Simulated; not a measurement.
# MgBe2Te2O: from a guess to a relaxed structure, part 3 of 3

Where does this trial cell of MgBe2Te2O go when cell and atoms are let free?

DFT PBE, scalar-relativistic, plane waves, PAW. Earlier steps stand in the parts before.

### Step 5. Full relaxation

The end of the coarse run is made exact in the group found at a tolerance of 0.06 Å and reduced to its primitive cell.

Contents of input.yaml:

```yaml
crystal:
  lattice:
    - [3.6771451366, 0.0, 0.0]
    - [0.0, 3.6771451366, 0.0]
    - [0.0, 0.0, 9.9877575806]
  atoms:
    - { symbol: Mg, position: [0.5, 0.5, 0.5031234677] }
    - { symbol: Be, position: [0.5, 0.0, 0.0390372194] }
    - { symbol: Be, position: [0.0, 0.5, 0.0390372194] }
    - { symbol: Te, position: [0.0, 0.0, 0.5960964521] }
    - { symbol: Te, position: [0.5, 0.5, 0.1985010926] }
    - { symbol: O, position: [0.0, 0.0, 0.9911665987] }
basis:
  ecutwfc: 420
kpoints:
  mp_grid: { grid: [10, 10, 4] }
hamiltonian:
  xc: pbe
scf:
  occupations: { method: gaussian, width: 0.1 }
output:
  forces: true
  stress: true
  eigenvalues: true
relax:
  adjacent_minimum: "off"
  f_tol: 0.01
  max_steps: 80
  cell: { stress_tol: 0.05 }
```

The run is started by

```bash
$ dft run input.yaml --threads 1 --pin off --max-ram 2560MiB --backend cpu --events-out ev --progress --plain --runs-dir out
```

Log:

```text
Warning: RAYON_NUM_THREADS=1 ignored (pool sized by the plan → 1); use --threads N
Engine: dft, x86_64-unknown-linux-gnu
Pseudopotentials: kind: paw
Pseudopotential: Mg, paw, valence charge 10, recommended cutoff 420 eV (normal), Mg.paw
Pseudopotential: Be, paw, valence charge 2, recommended cutoff 420 eV (normal), Be.paw
Pseudopotential: Te, paw, valence charge 16, recommended cutoff 420 eV (normal), Te.paw
Pseudopotential: O, paw, valence charge 6, recommended cutoff 420 eV (normal), O.paw
Functional definition: PBE
  parameter kappa = 0.804
  parameter beta = 0.06672455060314922
  exchange = pbe_x(kappa = kappa, mu = beta*pi^2/3)
  correlation = pbe_c(beta = beta)
Crystal: 6 atoms, lattice volume = 135.048 Å³
Basis set: ecut = 420 eV, 2657 PW (Γ), exchange–correlation on 50×50×144 points (8 copies of the dense FFT grid, shifted against one another)
Bands: 32, of which v1, the nominal top of the filled ones, is band 26 counted from 1 (25 counted from 0)
Symmetry: 8 space group operations
Space group: P4mm (ITA 99), of the structure as read, at distance tolerance 5.1e-5 Å
k-points: 63 of 400 (time reversal used)
Non-local potential: Mg, projectors of the file, l = 0: 3, l = 1: 2, l = 2: 1
Non-local potential: Be, projectors of the file, l = 0: 2, l = 1: 2, l = 2: 1
Non-local potential: Te, projectors of the file, l = 0: 2, l = 1: 2, l = 2: 2, l = 3: 2
Non-local potential: O, projectors of the file, l = 0: 2, l = 1: 2, l = 2: 1
PAW form: soft (Blöchl's): semilocal exchange-correlation on the pseudo side does not see the compensation charge
PAW one-centre angular grid: Mg, 110 points (default); XC on 64 Gauss nodes
PAW one-centre angular grid: Be, 110 points (default); XC on 64 Gauss nodes
PAW one-centre angular grid: Te, 590 points (default); XC on 64 Gauss nodes
PAW one-centre angular grid: O, 110 points (default); XC on 64 Gauss nodes
Initial density: superposition of atomic densities (neutral atoms: chi_scale 0, normalization atom), corrected by the library's trained network
Initial wavefunctions: pseudopotential atomic-orbital guess
Functional: x = pbe(κ = 0.804, μ = 0.2195149727645171), c = pbe(β = 0.06672455060314922)
SCF iter   1: F=—  HF=-16637.967837 eV  |F-HF|=—  |Δ(HF+E_count)|=         —  Δρ=5.99e-3  dr2=3.80e-1  ethr=1.77e-3  ⟨swp⟩=8.9  Hψ=10130  notcnv=0
preconditioner: auto → LDOS  [metal: Δε(μ)=0.029 eV  Ē_g=8.473 eV  σ=0.100 eV  W_gap=0.16  n_scr=26 (ndim 8)  ℏωp=15.0 eV  f_vac=0.128  D(μ)=0.53/eV (n_scr^D=2)  β→1.0]
SCF iter   2: F=—  HF=-16638.024874 eV  |F-HF|=—  |Δ(HF+E_count)|=   5.70e-2  Δρ=9.10e-3  dr2=9.30e-1  ethr=7.31e-4  ⟨swp⟩=3.1  Hψ=3534  notcnv=0  defer=84  recentre
SCF iter   3: F=—  HF=-16637.906829 eV  |F-HF|=—  |Δ(HF+E_count)|=   1.18e-1  Δρ=1.54e-3  dr2=1.94e-2  ethr=7.31e-4  ⟨swp⟩=3.0  Hψ=3073  notcnv=0  defer=72
SCF iter   4: F=—  HF=-16637.904509 eV  |F-HF|=—  |Δ(HF+E_count)|=   2.32e-3  Δρ=5.40e-4  dr2=5.91e-4  ethr=3.74e-5  ⟨swp⟩=2.0  Hψ=2896  notcnv=0  defer=74
SCF iter   5: F=—  HF=-16637.904433 eV  |F-HF|=—  |Δ(HF+E_count)|=   7.61e-5  Δρ=1.77e-4  dr2=3.99e-5  ethr=1.14e-6  ⟨swp⟩=2.0  Hψ=3277  notcnv=0  defer=74
SCF iter   6: F=—  HF=-16637.904503 eV  |F-HF|=—  |Δ(HF+E_count)|=   6.95e-5  Δρ=8.43e-5  dr2=1.35e-5  ethr=7.67e-8  ⟨swp⟩=2.4  Hψ=3146  notcnv=0  defer=74
SCF iter   7: F=—  HF=-16637.904510 eV  |F-HF|=—  |Δ(HF+E_count)|=   7.66e-6  Δρ=2.59e-5  dr2=1.59e-6  ethr=2.60e-8  ⟨swp⟩=2.2  Hψ=2759  notcnv=0  defer=74
SCF iter   8: F=—  HF=-16637.904511 eV  |F-HF|=—  |Δ(HF+E_count)|=   1.27e-6  Δρ=1.03e-5  dr2=4.58e-7  ethr=3.06e-9  ⟨swp⟩=2.0  Hψ=2985  notcnv=0  defer=74
SCF iter   9: F=—  HF=-16637.904512 eV  |F-HF|=—  |Δ(HF+E_count)|=   1.07e-7  Δρ=4.22e-6  dr2=1.04e-7  ethr=8.82e-10  ⟨swp⟩=2.0  Hψ=2904  notcnv=0  defer=74
SCF iter  10: F=-16637.904512 eV  HF=-16637.904512 eV  |F-HF|=6.08e-9  |Δ(HF+E_count)|=   1.34e-8  Δρ=1.27e-6  dr2=8.40e-9  ethr=1.92e-10  ⟨swp⟩=10.4  Hψ=8134  notcnv=0
SCF 1 converged in 10 iterations: F = -16637.904512 eV  dr2 = 8.40e-9
relax step   1: F+E_penalty+E_count = -16637.90451161 eV  Δ(F+E_penalty+E_count) = +0.000e0 eV  max|allowed force component| = 4.117e-2 eV/Å  Δτ_max = 0.0000 Å  P = +0.045 GPa  Ω = 135.048 Å³  (10 SCF iters, dr2 threshold 1.00e-7 eV, accepted)
Crystal: 6 atoms, lattice volume = 135.715 Å³
Initial density: handed on by an earlier stage of this run
Initial wavefunctions: those handed on with the density
iter 1 solved again at ethr=5.79e-6 eV; its pass at ethr=3.10e-3 eV (dr2=3.01e-3 eV) is discarded
SCF iter   1: F=—  HF=-16637.904950 eV  |F-HF|=—  |Δ(HF+E_count)|=         —  Δρ=7.74e-4  dr2=3.11e-3  ethr=5.79e-6  ⟨swp⟩=2.0  Hψ=9863  notcnv=0
preconditioner: auto → LDOS  [metal: Δε(μ)=0.058 eV  Ē_g=8.453 eV  σ=0.100 eV  W_gap=0.30  n_scr=26 (ndim 8)  ℏωp=15.0 eV  f_vac=0.132  D(μ)=0.94/eV (n_scr^D=2)  β→1.0]
SCF iter   2: F=—  HF=-16637.904935 eV  |F-HF|=—  |Δ(HF+E_count)|=   1.49e-5  Δρ=6.79e-4  dr2=2.63e-3  ethr=5.79e-6  ⟨swp⟩=2.0  Hψ=3408  notcnv=0
SCF iter   3: F=—  HF=-16637.904492 eV  |F-HF|=—  |Δ(HF+E_count)|=   4.44e-4  Δρ=1.28e-4  dr2=3.34e-5  ethr=5.06e-6  ⟨swp⟩=2.0  Hψ=2282  notcnv=0
SCF iter   4: F=—  HF=-16637.904516 eV  |F-HF|=—  |Δ(HF+E_count)|=   2.48e-5  Δρ=3.65e-5  dr2=2.96e-6  ethr=6.42e-8  ⟨swp⟩=2.2  Hψ=2978  notcnv=0
SCF iter   5: F=—  HF=-16637.904517 eV  |F-HF|=—  |Δ(HF+E_count)|=   5.23e-7  Δρ=1.43e-5  dr2=4.80e-7  ethr=5.70e-9  ⟨swp⟩=2.0  Hψ=3333  notcnv=0
SCF iter   6: F=-16637.904517 eV  HF=-16637.904517 eV  |F-HF|=5.06e-9  |Δ(HF+E_count)|=   6.49e-8  Δρ=5.64e-6  dr2=7.18e-8  ethr=2.04e-10  ⟨swp⟩=6.8  Hψ=9125  notcnv=0
SCF 2 converged in 6 iterations: F = -16637.904517 eV  dr2 = 7.18e-8
relax step   2: F+E_penalty+E_count = -16637.90451687 eV  Δ(F+E_penalty+E_count) = -5.260e-6 eV  max|allowed force component| = 3.257e-2 eV/Å  Δτ_max = 0.0097 Å  P = +0.061 GPa  Ω = 135.715 Å³  energy of the carried Pulay correction = -4.331e-4 eV  (6 SCF iters, dr2 threshold 1.06e-7 eV, accepted)
Crystal: 6 atoms, lattice volume = 136.216 Å³
iter 1 solved again at ethr=4.16e-6 eV; its pass at ethr=3.10e-3 eV (dr2=2.16e-3 eV) is discarded
SCF iter   1: F=—  HF=-16637.904816 eV  |F-HF|=—  |Δ(HF+E_count)|=         —  Δρ=1.09e-3  dr2=2.08e-3  ethr=4.16e-6  ⟨swp⟩=2.2  Hψ=9948  notcnv=0
preconditioner: auto → LDOS  [metal: Δε(μ)=0.016 eV  Ē_g=8.449 eV  σ=0.100 eV  W_gap=0.09  n_scr=26 (ndim 8)  ℏωp=14.9 eV  f_vac=0.136  D(μ)=0.95/eV (n_scr^D=2)  β→1.0]
SCF iter   2: F=—  HF=-16637.905075 eV  |F-HF|=—  |Δ(HF+E_count)|=   2.60e-4  Δρ=6.65e-4  dr2=3.61e-3  ethr=4.00e-6  ⟨swp⟩=2.1  Hψ=3606  notcnv=0
SCF iter   3: F=—  HF=-16637.904438 eV  |F-HF|=—  |Δ(HF+E_count)|=   6.37e-4  Δρ=1.94e-4  dr2=7.33e-5  ethr=4.00e-6  ⟨swp⟩=2.1  Hψ=3088  notcnv=0
SCF iter   4: F=—  HF=-16637.904448 eV  |F-HF|=—  |Δ(HF+E_count)|=   1.05e-5  Δρ=4.74e-5  dr2=4.75e-6  ethr=1.41e-7  ⟨swp⟩=2.0  Hψ=3408  notcnv=0
SCF iter   5: F=—  HF=-16637.904446 eV  |F-HF|=—  |Δ(HF+E_count)|=   2.04e-6  Δρ=1.60e-5  dr2=5.65e-7  ethr=9.14e-9  ⟨swp⟩=2.0  Hψ=3398  notcnv=0
SCF iter   6: F=—  HF=-16637.904447 eV  |F-HF|=—  |Δ(HF+E_count)|=   1.86e-7  Δρ=6.11e-6  dr2=1.04e-7  ethr=1.09e-9  ⟨swp⟩=2.0  Hψ=3412  notcnv=0
SCF iter   7: F=-16637.904447 eV  HF=-16637.904447 eV  |F-HF|=5.63e-9  |Δ(HF+E_count)|=   5.18e-8  Δρ=2.02e-6  dr2=7.63e-9  ethr=1.27e-10  ⟨swp⟩=6.0  Hψ=8554  notcnv=0
SCF 3 converged in 7 iterations: F = -16637.904447 eV  dr2 = 7.63e-9
relax step   3: F+E_penalty+E_count = -16637.90444665 eV  Δ(F+E_penalty+E_count) = +7.022e-5 eV  max|allowed force component| = 1.062e-2 eV/Å  Δτ_max = 0.0203 Å  P = +0.029 GPa  Ω = 136.216 Å³  energy of the carried Pulay correction = -7.569e-4 eV  (7 SCF iters, dr2 threshold 6.63e-8 eV, accepted)
Crystal: 6 atoms, lattice volume = 136.456 Å³
iter 1 solved again at ethr=6.48e-7 eV; its pass at ethr=3.10e-3 eV (dr2=3.37e-4 eV) is discarded
SCF iter   1: F=—  HF=-16637.904394 eV  |F-HF|=—  |Δ(HF+E_count)|=         —  Δρ=3.92e-4  dr2=3.15e-4  ethr=6.48e-7  ⟨swp⟩=2.2  Hψ=9978  notcnv=0
preconditioner: auto → LDOS  [metal: Δε(μ)=0.055 eV  Ē_g=8.448 eV  σ=0.100 eV  W_gap=0.29  n_scr=26 (ndim 8)  ℏωp=14.9 eV  f_vac=0.137  D(μ)=0.95/eV (n_scr^D=2)  β→1.0]
SCF iter   2: F=—  HF=-16637.904406 eV  |F-HF|=—  |Δ(HF+E_count)|=   1.19e-5  Δρ=2.03e-4  dr2=3.69e-4  ethr=6.05e-7  ⟨swp⟩=2.0  Hψ=3602  notcnv=0
SCF iter   3: F=—  HF=-16637.904348 eV  |F-HF|=—  |Δ(HF+E_count)|=   5.74e-5  Δρ=8.25e-5  dr2=2.14e-5  ethr=6.05e-7  ⟨swp⟩=2.0  Hψ=2965  notcnv=0
SCF iter   4: F=—  HF=-16637.904356 eV  |F-HF|=—  |Δ(HF+E_count)|=   7.49e-6  Δρ=1.95e-5  dr2=1.01e-6  ethr=4.12e-8  ⟨swp⟩=2.0  Hψ=3407  notcnv=0
SCF iter   5: F=—  HF=-16637.904354 eV  |F-HF|=—  |Δ(HF+E_count)|=   1.51e-6  Δρ=7.66e-6  dr2=1.07e-7  ethr=1.94e-9  ⟨swp⟩=2.0  Hψ=3391  notcnv=0
SCF iter   6: F=—  HF=-16637.904354 eV  |F-HF|=—  |Δ(HF+E_count)|=   3.47e-8  Δρ=2.92e-6  dr2=1.61e-8  ethr=2.05e-10  ⟨swp⟩=2.0  Hψ=3408  notcnv=0
SCF iter   7: F=-16637.904354 eV  HF=-16637.904354 eV  |F-HF|=1.01e-9  |Δ(HF+E_count)|=   8.60e-9  Δρ=1.09e-6  dr2=1.89e-9  ethr=1.77e-11  ⟨swp⟩=5.6  Hψ=7841  notcnv=0
SCF 4 converged in 7 iterations: F = -16637.904354 eV  dr2 = 1.89e-9
relax step   4: F+E_penalty+E_count = -16637.90435413 eV  Δ(F+E_penalty+E_count) = +9.252e-5 eV  max|allowed force component| = 5.096e-3 eV/Å  Δτ_max = 0.0046 Å  P = -0.001 GPa  Ω = 136.456 Å³  energy of the carried Pulay correction = -9.115e-4 eV  (7 SCF iters, dr2 threshold 9.18e-9 eV, accepted)
Crystal: 6 atoms, lattice volume = 136.605 Å³
iter 1 solved again at ethr=3.86e-7 eV; its pass at ethr=3.10e-3 eV (dr2=2.00e-4 eV) is discarded
SCF iter   1: F=—  HF=-16637.904301 eV  |F-HF|=—  |Δ(HF+E_count)|=         —  Δρ=3.84e-4  dr2=1.90e-4  ethr=3.86e-7  ⟨swp⟩=2.3  Hψ=9932  notcnv=0
preconditioner: auto → LDOS  [metal: Δε(μ)=0.057 eV  Ē_g=8.448 eV  σ=0.100 eV  W_gap=0.30  n_scr=26 (ndim 8)  ℏωp=14.9 eV  f_vac=0.138  D(μ)=0.94/eV (n_scr^D=2)  β→1.0]
SCF iter   2: F=—  HF=-16637.904305 eV  |F-HF|=—  |Δ(HF+E_count)|=   3.46e-6  Δρ=1.57e-4  dr2=2.12e-4  ethr=3.65e-7  ⟨swp⟩=2.0  Hψ=3602  notcnv=0
SCF iter   3: F=—  HF=-16637.904270 eV  |F-HF|=—  |Δ(HF+E_count)|=   3.50e-5  Δρ=7.07e-5  dr2=1.58e-5  ethr=3.65e-7  ⟨swp⟩=2.0  Hψ=2965  notcnv=0
SCF iter   4: F=—  HF=-16637.904278 eV  |F-HF|=—  |Δ(HF+E_count)|=   7.64e-6  Δρ=1.68e-5  dr2=5.18e-7  ethr=3.04e-8  ⟨swp⟩=2.0  Hψ=3390  notcnv=0
SCF iter   5: F=—  HF=-16637.904276 eV  |F-HF|=—  |Δ(HF+E_count)|=   1.27e-6  Δρ=6.07e-6  dr2=6.01e-8  ethr=9.96e-10  ⟨swp⟩=2.0  Hψ=3393  notcnv=0
SCF iter   6: F=—  HF=-16637.904276 eV  |F-HF|=—  |Δ(HF+E_count)|=   2.68e-8  Δρ=2.40e-6  dr2=1.06e-8  ethr=1.16e-10  ⟨swp⟩=2.0  Hψ=3406  notcnv=0
SCF iter   7: F=—  HF=-16637.904276 eV  |F-HF|=—  |Δ(HF+E_count)|=   4.02e-9  Δρ=8.83e-7  dr2=1.32e-9  ethr=2.04e-11  ⟨swp⟩=2.0  Hψ=2775  notcnv=0
SCF iter   8: F=—  HF=-16637.904276 eV  |F-HF|=—  |Δ(HF+E_count)|=  9.13e-10  Δρ=2.15e-7  dr2=7.40e-11  ethr=2.54e-12  ⟨swp⟩=2.2  Hψ=2856  notcnv=0
SCF iter   9: F=-16637.904276 eV  HF=-16637.904276 eV  |F-HF|=7.28e-12  |Δ(HF+E_count)|=  1.02e-10  Δρ=7.79e-8  dr2=1.18e-11  ethr=1.00e-12  ⟨swp⟩=5.0  Hψ=7187  notcnv=0
SCF 5 converged in 9 iterations: F = -16637.904276 eV  dr2 = 1.18e-11
relax step   5: F+E_penalty+E_count = -16637.90427632 eV  Δ(F+E_penalty+E_count) = +7.781e-5 eV  max|allowed force component| = 2.252e-3 eV/Å  Δτ_max = 0.0045 Å  P = -0.004 GPa  Ω = 136.605 Å³  energy of the carried Pulay correction = -1.008e-3 eV  (9 SCF iters, accepted)
Initial wavefunctions: pseudopotential atomic-orbital guess (no wavefunctions were taken with the density)
iter 1 solved again at ethr=5.94e-6 eV; its pass at ethr=3.10e-3 eV (dr2=3.09e-3 eV) is discarded
SCF iter   1: F=—  HF=-16637.904280 eV  |F-HF|=—  |Δ(HF+E_count)|=         —  Δρ=1.37e-4  dr2=1.27e-6  ethr=5.94e-6  ⟨swp⟩=2.8  Hψ=14330  notcnv=0
eigensolver tolerance schedule: the retry pair's looser diagonalisation over-reported the residual by 2439.05 of it (diagonalisation noise at an unbounded share of the residual, at the tolerance the schedule requests for it); recorded, not acted on — ethr = c·dr2/N_el stays at c = 1.0e-1
preconditioner: auto → LDOS  [metal: Δε(μ)=0.015 eV  Ē_g=8.448 eV  σ=0.100 eV  W_gap=0.08  n_scr=26 (ndim 8)  ℏωp=14.9 eV  f_vac=0.137  D(μ)=0.95/eV (n_scr^D=2)  β→1.0]
SCF iter   2: F=—  HF=-16637.905515 eV  |F-HF|=—  |Δ(HF+E_count)|=   1.24e-3  Δρ=3.37e-5  dr2=1.43e-6  ethr=2.44e-9  ⟨swp⟩=3.3  Hψ=4808  notcnv=0
SCF iter   3: F=—  HF=-16637.905515 eV  |F-HF|=—  |Δ(HF+E_count)|=   2.80e-7  Δρ=1.35e-5  dr2=1.84e-7  ethr=2.44e-9  ⟨swp⟩=2.1  Hψ=3413  notcnv=0
SCF iter   4: F=—  HF=-16637.905515 eV  |F-HF|=—  |Δ(HF+E_count)|=   9.19e-9  Δρ=3.50e-6  dr2=1.68e-8  ethr=3.53e-10  ⟨swp⟩=2.0  Hψ=3010  notcnv=0
SCF iter   5: F=—  HF=-16637.905515 eV  |F-HF|=—  |Δ(HF+E_count)|=   1.40e-9  Δρ=9.75e-7  dr2=2.24e-9  ethr=3.23e-11  ⟨swp⟩=2.1  Hψ=3055  notcnv=0
SCF iter   6: F=—  HF=-16637.905515 eV  |F-HF|=—  |Δ(HF+E_count)|=   1.24e-9  Δρ=3.71e-7  dr2=3.82e-10  ethr=4.30e-12  ⟨swp⟩=2.1  Hψ=3417  notcnv=0
SCF iter   7: F=-16637.905515 eV  HF=-16637.905515 eV  |F-HF|=1.82e-11  |Δ(HF+E_count)|=  9.09e-11  Δρ=1.16e-7  dr2=4.90e-11  ethr=1.00e-12  ⟨swp⟩=3.6  Hψ=8886  notcnv=0
SCF 6 converged in 7 iterations: F = -16637.905515 eV  dr2 = 4.90e-11
relax step   6: F+E_penalty+E_count = -16637.90551496 eV  Δ(F+E_penalty+E_count) = -1.239e-3 eV  max|allowed force component| = 2.293e-3 eV/Å  Δτ_max = 0.0000 Å  P = +0.010 GPa  Ω = 136.605 Å³  stress off target by 4.10e-2 GPa  SCF on the basis re-selected at this cell (its energy is not comparable with the rows above)  (7 SCF iters)
basis re-selected at this cell: Δ(F+E_penalty+E_count) = -1.239e-3 eV, ΔP = +0.014 GPa vs the last step (what re-selecting the basis moved, of the pressure what is left beyond the Pulay correction that the steps carried, after the strain that the cell walked since its last selection, with what the two solves' SCF thresholds leave and, on support functions, any second-order correction that the steps lacked; it is no measure of the basis error at this ecutwfc). This SCF's stress stands 4.10e-2 GPa from its target on what of the cell is left free (relax.cell.stress_tol is 5.00e-2 GPa) and its largest allowed force component is 2.29e-3 eV/Å (relax.f_tol is 1.00e-2 eV/Å): within both
SCF converged after 7 iterations
Free energy (F): -16637.905515 eV
Harris-Foulkes:  -16637.905515 eV  (|F-HF|=1.82e-11)
Internal energy: -16637.900764 eV  (E = F + TS)
E sigma→0 (E₀):  -16637.903139 eV
Entropy (-TS):   -0.004751 eV (-0.792 meV/atom)
Fermi energy:    6.564661 eV
--- Per-component energies (eV) ---
  E_band       = -974.890044
  E_kinetic    = 649.015641
  E_local      = -6006.254871  (includes V_loc(G=0)·N_el)
  E_nonlocal   = -468.330050
  E_hartree    = 3028.870195
  E_xc         = -389.698737
  E_vxc        = -379.951900  (∫ρ·V_xc dr)
  E_paw        = -9894.241293  (= ΣΔE_a)
  E_vpaw       = -827.111464  (= ΣTr[D̂ρ^β])
  E_aug_tail   = 0.002010  (compensation charges beyond the density's cutoff)
  E_ewald      = -3557.263659
  E_smearing   = -0.004751  (= −TS)
  E_closure    = 0.000000  (closes the sum)
  Σ components = -16637.905515   (vs F -16637.905515, Δ=0.00e0)
--- Forces (eV/Å), atoms counted from 1 ---
  atom   1  Mg    -0.00000000    -0.00000000    -0.00047285
  atom   2  Be     0.00000000    -0.00000000    -0.00086519
  atom   3  Be    -0.00000000     0.00000000    -0.00086519
  atom   4  Te     0.00000000    -0.00000000     0.00082560
  atom   5  Te    -0.00000000    -0.00000000    -0.00091870
  atom   6  O     -0.00000000     0.00000000     0.00229250
  max |Σ_I F_I| component: 3.83e-6 eV/Å
--- Stress (GPa, compression-positive) ---
       -0.005691       0.000000       0.000000
        0.000000      -0.005691      -0.000000
        0.000000      -0.000000       0.040950
  P = ⅓ Tr σ = 0.0099 GPa (0.099 kbar)
--- Band table (eV; the first three rows and the last of 63) ---
  k-point 0: bands = ["-70.0745", "-36.8767", "-36.8038", "-36.8038", "-31.0936", "-31.0831", "-31.0831", "-31.0421", "-31.0209", "-29.7195", "-29.7129", "-29.6857", "-29.6857", "-29.6845", "-13.2067", "-6.7962", "-5.3848", "-0.0992", "-0.0992", "0.5711", "2.1296", "3.5660", "4.8190", "4.8190", "5.8902", "5.8902", "6.2047", "8.1417", "9.5525", "10.1532", "10.4814", "11.0489"]
  k-point 1: bands = ["-70.0745", "-36.8767", "-36.8038", "-36.8038", "-31.0936", "-31.0831", "-31.0831", "-31.0421", "-31.0209", "-29.7195", "-29.7129", "-29.6857", "-29.6857", "-29.6845", "-13.2067", "-6.7967", "-5.3837", "-0.0992", "-0.0992", "0.5526", "2.2099", "3.4362", "4.8182", "4.8182", "5.8915", "5.8915", "6.4096", "8.1421", "9.2444", "10.2218", "10.4684", "10.8577"]
  k-point 2: bands = ["-70.0745", "-36.8767", "-36.8038", "-36.8038", "-31.0936", "-31.0831", "-31.0831", "-31.0421", "-31.0209", "-29.7195", "-29.7129", "-29.6857", "-29.6857", "-29.6845", "-13.2067", "-6.7972", "-5.3825", "-0.0992", "-0.0992", "0.5348", "2.3032", "3.2992", "4.8173", "4.8173", "5.8927", "5.8927", "6.6386", "8.1424", "8.9253", "10.3243", "10.4560", "10.6752"]
  k-point 62: bands = ["-70.0743", "-36.8763", "-36.8068", "-36.8068", "-31.0874", "-31.0860", "-31.0860", "-31.0268", "-31.0228", "-29.7259", "-29.6935", "-29.6884", "-29.6884", "-29.6775", "-13.1125", "-5.3203", "-3.4242", "-0.8494", "-0.8494", "1.6324", "1.8335", "1.8335", "1.9447", "2.3959", "2.3959", "5.4984", "6.6534", "8.5068", "8.9751", "8.9751", "9.0144", "10.9650"]
--- Relaxed structure (5 steps of the walk, 5 accepted, 1 SCFs on fresh bases) ---
  F+E_penalty+E_count = -16637.90551496 eV   max|allowed force component| = 2.293e-3 eV/Å   (the final SCF, on the basis selected at the relaxed cell)
  cell:  # Å, volume = 136.6052 Å³
    - [3.6797591152971627, 1.2768203956194543e-33, 7.42714846320038e-18]
    - [1.3458377143015871e-33, 3.6797591152971627, 5.025323516542785e-33]
    - [2.0173410515463322e-17, 1.3649641551469037e-32, 10.088546675986608]
  atoms:
    - { symbol: Mg, position: [0.5000000000000001, 0.5000000000000001, 0.5018174338534198] }
    - { symbol: Be, position: [0.5000000000000001, 8.729280790949004e-35, 0.04068297947354101] }
    - { symbol: Be, position: [8.685043970579372e-19, 0.5000000000000001, 0.04068297947354101] }
    - { symbol: Te, position: [-1.8077811994684343e-18, -1.7458561581898461e-35, 0.592670822788437] }
    - { symbol: Te, position: [0.5000000000000001, 0.5000000000000001, 0.19814649576456292] }
    - { symbol: O, position: [9.471243550740118e-19, -1.7458561581899146e-35, 0.9929613385464989] }
```

It took 2.7 min on 1 thread of Intel Xeon at 2.70GHz, shared host; peak memory 0.54 GiB.

Relaxation path:

| step | energy from step 1 (eV/cell) | largest force component (eV/Å) | pressure (GPa) | volume (Å³) |
| --- | --- | --- | --- | --- |
| 1 | 0.0000 | 0.0412 | 0.04 | 135.05 |
| 2 | 0.0000 | 0.0326 | 0.06 | 135.72 |
| 3 | 0.0001 | 0.0106 | 0.03 | 136.22 |
| 4 | 0.0002 | 0.0051 | 0.00 | 136.46 |
| 5 | 0.0002 | 0.0023 | 0.00 | 136.61 |
| 6 | -0.0010 | 0.0023 | 0.01 | 136.61 |

Step 1 is the start. Step 6 repeats the geometry before it on a plane-wave basis chosen anew for that cell, so its energy need not be comparable with the rows above.

|  | before | after | change |
| --- | --- | --- | --- |
| a (Å) | 3.677 | 3.680 | +0.1 % |
| b (Å) | 3.677 | 3.680 | +0.1 % |
| c (Å) | 9.988 | 10.089 | +1.0 % |
| volume (Å³/atom) | 22.51 | 22.77 | +1.2 % |
| shortest distance (Å) | 1.900 | 1.902 | +0.1 % |
| space group (0.01 Å) | P4mm | P4mm | same |

Forces and stress were held to the start's 8 operations: a distortion of lower symmetry was not tested.

### Step 6. Outcome

This closing draws on all 3 parts. Changes of volume or cell count from the first structure of part 1.

| quantity | value |
| --- | --- |
| symmetry at the end (tolerance 0.05 Å) | space group P4mm (No. 99) |
| conventional cell | a = 3.680 Å, b = 3.680 Å, c = 10.089 Å, α = 90.00°, β = 90.00°, γ = 90.00° |
| volume | 22.77 Å³/atom |
| energy over the elements (uncorrected; H, N, O, F and Cl as molecules) | -0.61 eV/atom |
| gap on the mesh | none (metal) |

**Reading.** The space group P4mm (No. 99) is kept, and the volume per atom grows by 9.8 % from the first guess. It lies below the elements, which doesn't yet make it stable: competing phases were not computed in this session. No finished test with a distortion of lower symmetry is shown, so the end may be a saddle point. Spin-orbit coupling is left out for Te. Layers here are held mostly by dispersion, which this level lacks, so their spacing and the stiffness across them are unreliable there.
